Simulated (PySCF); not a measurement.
# C₅H₁₀F₂O: runs on many settings, part 2 of 2

PySCF 2.14.0. Atoms count from 0. Earlier steps stand in the parts before.

**6. Indirect couplings: PBE0/IGLO-II**

The job: settings as JSON, then the geometry in Å.

```
{"job": {"kind": "j", "xc": "PBE0", "basis": "IGLO-II", "scf": {"level_shift": 0.3}}, "charge": 0, "multiplicity": 1}
C      1.999338     1.033399     0.134579
C      1.342420    -0.208358    -0.455327
C     -0.065751    -0.431769     0.096410
C     -0.673554    -1.739281    -0.401883
O     -0.861049     0.688816    -0.329291
C     -1.914048     1.003725     0.428243
F     -2.241913     2.287669     0.207167
F     -3.031295     0.286039     0.103643
H      1.404056     1.913254    -0.093411
H      2.089448     0.944612     1.215281
H      2.993271     1.168805    -0.283290
H      1.270053    -0.104058    -1.537777
H      1.941309    -1.092293    -0.232262
H     -0.035172    -0.431024     1.197779
H     -0.071922    -2.578508    -0.064267
H     -1.687039    -1.861655    -0.028095
H     -0.705578    -1.736694    -1.488253
H     -1.761334     0.863640     1.519098
```

Level: PBE0/IGLO-II indirect spin-spin coupling, non-relativistic, gas phase.

Output:

```text
final grid: 144176 points
cycle   1  E = -470.8990410857  dE =  1.039e+00  |g| = 1.032e+00  |ddm| = 2.992e+00
cycle   2  E = -470.9716322795  dE = -7.259e-02  |g| = 9.579e-01  |ddm| = 9.290e-01
cycle   3  E = -471.0895074013  dE = -1.179e-01  |g| = 2.004e-01  |ddm| = 2.817e-01
cycle   4  E = -471.0966876396  dE = -7.180e-03  |g| = 3.537e-02  |ddm| = 1.017e-01
cycle   5  E = -471.0969271017  dE = -2.395e-04  |g| = 8.808e-03  |ddm| = 2.865e-02
cycle   6  E = -471.0969415713  dE = -1.447e-05  |g| = 4.184e-03  |ddm| = 9.144e-03
cycle   7  E = -471.0969450615  dE = -3.490e-06  |g| = 8.659e-04  |ddm| = 3.702e-03
cycle   8  E = -471.0969453675  dE = -3.060e-07  |g| = 2.846e-04  |ddm| = 1.523e-03
cycle   9  E = -471.0969454115  dE = -4.408e-08  |g| = 1.087e-04  |ddm| = 6.304e-04
cycle  10  E = -471.0969454190  dE = -7.468e-09  |g| = 4.715e-05  |ddm| = 2.741e-04
cycle  11  E = -471.0969454203  dE = -1.290e-09  |g| = 2.047e-05  |ddm| = 1.194e-04
cycle  12  E = -471.0969454205  dE = -2.299e-10  |g| = 7.676e-06  |ddm| = 5.189e-05
level shift removed, Fock matrix diagonalised once more
converged SCF energy = -471.0969454205

Indirect spin-spin couplings (Hz)
  i      j    bonds     total        FC       PSO       DSO        SD
  0 C    1 C    1     31.487    31.564    -0.272     0.195         -
  0 C    2 C    2     -1.867    -1.721    -0.186     0.041         -
  0 C    3 C    3      3.886     3.929     0.019    -0.062         -
  0 C    4 O    3     -1.159    -1.223     0.093    -0.029         -
  0 C    8 H    1    120.031   118.501     0.786     0.745         -
  0 C    9 H    1    115.198   113.495     0.987     0.716         -
  0 C   10 H    1    116.874   115.220     0.990     0.664         -
  0 C   11 H    2     -3.669    -3.668     0.141    -0.142         -
  0 C   12 H    2     -4.412    -4.382     0.143    -0.173         -
  0 C   13 H    3      3.516     3.471    -0.084     0.128         -
  0 C   15 H    4      1.416     1.442     0.272    -0.298         -
  0 C   16 H    4     -0.226    -0.205     0.207    -0.228         -
  1 C    2 C    1     37.539    38.243    -0.985     0.281         -
  1 C    3 C    2      1.435     1.651    -0.241     0.025         -
  1 C    4 O    2     -8.901    -8.971     0.113    -0.043         -
  1 C    5 C    3      5.350     5.355     0.043    -0.048         -
  1 C    6 F    4     -0.775    -0.698     0.142    -0.198    -0.021
  1 C    7 F    4      2.772     2.767     0.205    -0.244     0.043
  1 C    8 H    2     -5.485    -5.521     0.118    -0.082         -
  1 C    9 H    2     -4.633    -4.640     0.128    -0.121         -
  1 C   10 H    2     -3.574    -3.592     0.160    -0.142         -
  1 C   11 H    1    121.301   119.818     0.481     1.001         -
  1 C   12 H    1    119.050   117.473     0.615     0.962         -
  1 C   13 H    2     -2.524    -2.439    -0.108     0.023         -
  1 C   14 H    3      1.115     1.120    -0.074     0.069         -
  1 C   15 H    3      9.253     9.306     0.327    -0.379         -
  1 C   16 H    3      3.363     3.370    -0.113     0.105         -
  1 C   17 H    4     -0.151    -0.137     0.137    -0.151         -
  2 C    3 C    1     35.752    36.317    -0.821     0.257         -
  2 C    4 O    1     23.825    24.748    -0.741    -0.181         -
  2 C    5 C    2      1.018     1.224    -0.256     0.051         -
  2 C    6 F    3      2.264     4.256    -2.305    -0.354     0.667
  2 C    7 F    3     -1.988    -2.036     0.201    -0.048    -0.104
  2 C    8 H    3      2.341     2.388    -0.163     0.116         -
  2 C    9 H    3      2.928     2.971    -0.196     0.153         -
  2 C   10 H    3     10.697    10.741     0.294    -0.339         -
  2 C   11 H    2     -7.199    -7.124    -0.171     0.096         -
  2 C   12 H    2      0.375     0.391    -0.113     0.097         -
  2 C   13 H    1    130.441   129.651    -0.573     1.363         -
  2 C   14 H    2      0.075     0.037    -0.002     0.040         -
  2 C   15 H    2     -6.114    -6.005    -0.158     0.049         -
  2 C   16 H    2     -7.259    -7.182    -0.126     0.048         -
  2 C   17 H    3      3.883     3.885    -0.267     0.265         -
  3 C    4 O    2     -2.357    -2.475     0.140    -0.023         -
  3 C    5 C    3     -0.378    -0.396     0.001     0.016         -
  3 C    6 F    4      1.154     1.412     0.077    -0.297    -0.039
  3 C    7 F    4     -1.121    -1.391     0.396     0.119    -0.246
  3 C    8 H    4     -0.401    -0.362     0.218    -0.257         -
  3 C    9 H    4     -0.279    -0.258     0.179    -0.201         -
  3 C   10 H    4      0.432     0.446     0.262    -0.276         -
  3 C   11 H    3      2.220     2.248    -0.082     0.054         -
  3 C   12 H    3      1.651     1.645    -0.098     0.104         -
  3 C   13 H    2     -0.388    -0.259    -0.089    -0.040         -
  3 C   14 H    1    115.220   113.528     0.933     0.759         -
  3 C   15 H    1    119.709   118.150     0.737     0.822         -
  3 C   16 H    1    119.799   118.235     0.759     0.805         -
  3 C   17 H    4      0.297     0.314     0.039    -0.056         -
  4 O    5 C    1     22.888    18.152     4.954    -0.218         -
  4 O    6 F    2    -41.615   -46.523     5.681    -0.031    -0.742
  4 O    7 F    2    -22.153   -13.089    -3.735     0.008    -5.337
  4 O   10 H    4      0.212     0.195    -0.085     0.103         -
  4 O   11 H    3     -2.486    -2.311    -0.006    -0.168         -
  4 O   12 H    3    -10.098   -10.166    -0.122     0.190         -
  4 O   13 H    2     -1.408    -0.890    -0.492    -0.026         -
  4 O   14 H    3     -6.228    -6.359    -0.076     0.207         -
  4 O   15 H    3     -0.919    -0.862    -0.000    -0.057         -
  4 O   16 H    3     -1.023    -0.949     0.019    -0.094         -
  4 O   17 H    2     -3.153    -3.594     0.372     0.069         -
  5 C    6 F    1   -322.566  -309.218   -23.597     1.238     9.012
  5 C    7 F    1   -335.513  -326.741   -20.148     1.259    10.118
  5 C   10 H    5      0.150     0.161     0.211    -0.221         -
  5 C   11 H    4     -0.328    -0.359     0.271    -0.240         -
  5 C   12 H    4      1.641     1.644     0.286    -0.290         -
  5 C   13 H    3      4.671     4.757    -0.522     0.436         -
  5 C   14 H    4     -0.252    -0.223     0.209    -0.238         -
  5 C   17 H    1    190.979   190.504    -1.349     1.824         -
  6 F    7 F    2    122.669    62.622     2.136    -0.384    58.294
  6 F    8 H    6      0.196     0.044    -0.371     0.617    -0.094
  6 F   12 H    5      0.999     0.949     1.170    -1.156     0.036
  6 F   13 H    4     -1.045    -1.024     0.925    -0.944    -0.002
  6 F   14 H    5      2.250     2.420     1.111    -1.315     0.035
  6 F   16 H    5     -0.383    -0.146     0.790    -0.972    -0.055
  6 F   17 H    2     65.918    70.029    -0.165    -0.678    -3.269
  7 F   11 H    5     -0.257    -0.230     0.700    -0.752     0.025
  7 F   13 H    4      0.956     0.771     0.873    -0.351    -0.336
  7 F   14 H    5     -0.481    -0.607     0.940    -0.806    -0.008
  7 F   15 H    5      3.064     3.349    -2.336     1.811     0.240
  7 F   16 H    5     -0.381    -0.330    -0.039     0.072    -0.084
  7 F   17 H    2     83.284    88.628    -1.442    -0.445    -3.457
  8 H    9 H    2    -12.906   -12.895     2.314    -2.325         -
  8 H   10 H    2    -14.032   -13.995     2.453    -2.490         -
  8 H   11 H    3      3.688     3.776     0.095    -0.183         -
  8 H   12 H    3     12.940    13.108     2.530    -2.698         -
  8 H   13 H    4     -0.335    -0.253     0.016    -0.098         -
  8 H   15 H    5     -0.211    -0.115     0.987    -1.083         -
  9 H   10 H    2    -13.825   -13.787     2.525    -2.562         -
  9 H   11 H    3     12.446    12.612     2.546    -2.712         -
  9 H   12 H    3      3.417     3.530     0.270    -0.383         -
  9 H   15 H    5     -0.206    -0.135     0.804    -0.876         -
 10 H   11 H    3      3.056     3.167     0.225    -0.336         -
 10 H   12 H    3      3.415     3.544     0.305    -0.434         -
 10 H   13 H    4     -0.295    -0.214     1.255    -1.336         -
 10 H   15 H    5      0.203     0.285     1.175    -1.257         -
 11 H   12 H    2    -13.859   -13.879     1.974    -1.954         -
 11 H   13 H    3      9.196     9.399     2.332    -2.535         -
 11 H   14 H    4     -0.198    -0.095     0.452    -0.555         -
 11 H   15 H    4     -0.490    -0.387     1.267    -1.370         -
 12 H   13 H    3      1.398     1.459     0.080    -0.141         -
 12 H   14 H    4      0.562     0.466    -1.460     1.556         -
 12 H   15 H    4      0.285     0.373     1.286    -1.373         -
 12 H   16 H    4     -0.292    -0.218     0.071    -0.145         -
 12 H   17 H    5     -0.175    -0.106     0.763    -0.832         -
 13 H   14 H    3      1.730     1.783    -0.029    -0.025         -
 13 H   15 H    3      3.731     3.797    -0.121     0.055         -
 13 H   16 H    3     10.943    11.137     2.352    -2.546         -
 14 H   15 H    2    -14.174   -14.189     2.307    -2.292         -
 14 H   16 H    2    -13.769   -13.763     2.373    -2.380         -
 15 H   16 H    2    -13.689   -13.718     2.122    -2.093         -
 16 H   17 H    5     -0.159    -0.021     1.167    -1.304         -
```

Run time: 1.8 min. Hardware: 1 thread of AMD EPYC 7R43, shared host; peak memory 1.1 GiB.

A choice of the couplings up to four bonds, sorted by the number of bonds, with means over like pairs; isotopes 13C, 19F, 1H, 17O:

```tsv
pair	bonds	J (Hz)	Fermi contact (Hz)	dihedral (°)
C5–F7	1	-335.5	-326.7	–
C5–F6	1	-322.6	-309.2	–
C5–H17	1	191.0	190.5	–
C2–H13	1	130.4	129.7	–
C1–H11	1	121.3	119.8	–
C1–H12	1	119.0	117.5	–
C3–H14	1	118.2	116.6	–
C0–H8	1	117.4	115.7	–
C1–C2	1	37.5	38.2	–
F6–F7	2	122.7	62.6	–
F7–H17	2	83.3	88.6	–
F6–H17	2	65.9	70.0	–
O4–F6	2	-41.6	-46.5	–
O4–F7	2	-22.2	-13.1	–
H14–H15	2	-13.9	-13.9	–
H11–H12	2	-13.9	-13.9	–
H8–H9	2	-13.6	-13.6	–
C1–O4	2	-8.9	-9.0	–
O4–H12	3	-10.1	-10.2	-174
H11–H13	3	9.2	9.4	-174
H8–H12	3	6.6	6.7	–
H8–H11	3	6.4	6.5	–
H13–H14	3	5.5	5.6	–
C1–C5	3	5.3	5.4	-154
C2–H8	3	5.3	5.4	–
C5–H13	3	4.7	4.8	-36
C1–H14	3	4.6	4.6	–
C1–F7	4	2.8	2.8	–
C5–H12	4	1.6	1.6	–
C3–F6	4	1.2	1.4	–
C3–F7	4	-1.1	-1.4	–
F6–H13	4	-1.0	-1.0	–
```

The spin-dipole term was solved for some atoms only; pairs without it lack that part.

The response was solved for the nuclei of C, F, H alone, so couplings that need other nuclei can be missing.

Quadrupole couplings from the field gradients of the same density:

```tsv
atom	isotope	eQq/h (MHz)	η
O4	17O	-11.1	0.87
```

Shifts (PBE0/pcSseg-1, unscaled) and these couplings together give the proton spectrum at 600 MHz below.

1H NMR δ 6.58 (dd, J = 83.3, 65.9 Hz, 1H), 3.87 (m, 1H), 1.58 (m, 1H), 1.58 (m, 1H), 1.41 (d, J = 5.5 Hz, 3H), 1.12 (m, 3H).

**7. Side by side: NMR shifts**

Shifts (ppm) of some atoms, chosen among heavy atoms and hydrogens apart, with basis size and wall time:

```tsv
run	C5	C1	H13	H12	O4	F7	F6	functions	time
PBE0/pcSseg-1 in acetone	128.6	34.9	3.87	1.58	142.9	-88.4	-100.1	186	54 s
KT2/pcSseg-1	127.5	35.6	3.60	1.47	149.8	-104.6	-116.1	186	54 s
```

**8. Results**

What follows sums up all 2 parts.

```
                                                                       quantity                                            value
                                13C shifts against TMS (PBE0/pcSseg-1, acetone)                128.6, 84.5, 34.9, 25.3, 13.8 ppm
1H shifts against TMS (PBE0/pcSseg-1, acetone, means over atoms taken as alike)           6.58, 3.87, 1.58, 1.58, 1.41, 1.12 ppm
                                17O shifts against H2O (PBE0/pcSseg-1, acetone)                                        142.9 ppm
                              19F shifts against CFCl3 (PBE0/pcSseg-1, acetone)                                -88.4, -100.1 ppm
                                   largest coupling of the table (PBE0/IGLO-II)                         1J(C,F) C5–F7, -335.5 Hz
                                                       range of the shift of F7                              -104.6 to -88.4 ppm
                                                  property runs in this session  5, of which 1 failed and 1 gave unsound results
```

In words: Single values in the summary come from the first run of each kind that ended normally (PBE0/pcSseg-1; PBE0/IGLO-II), which need not be the best level. The most deshielded hydrogen is H17 (hydrogen on an sp3 CH bonded to 2 F and O), at 6.58 ppm: its carbon carries F and O, which withdraws density. At PBE0/pcSseg-1: The widest tensor belongs to F7: span 187 ppm, with a paramagnetic part of -210 ppm. In the run at PBE0/IGLO-II, the largest coupling of the table is C5–F7, -335.5 Hz, of which the Fermi-contact term gives -326.7 Hz. Couplings across rotatable bonds belong to this one conformer; where others are populated, the observed values are averages. Density functionals describe couplings to fluorine poorly, F–F couplings above all, so those rows are rough. Across the 2 runs the shift of F7 moves most, between -104.6 (KT2/pcSseg-1) and -88.4 ppm (PBE0/pcSseg-1 in acetone).
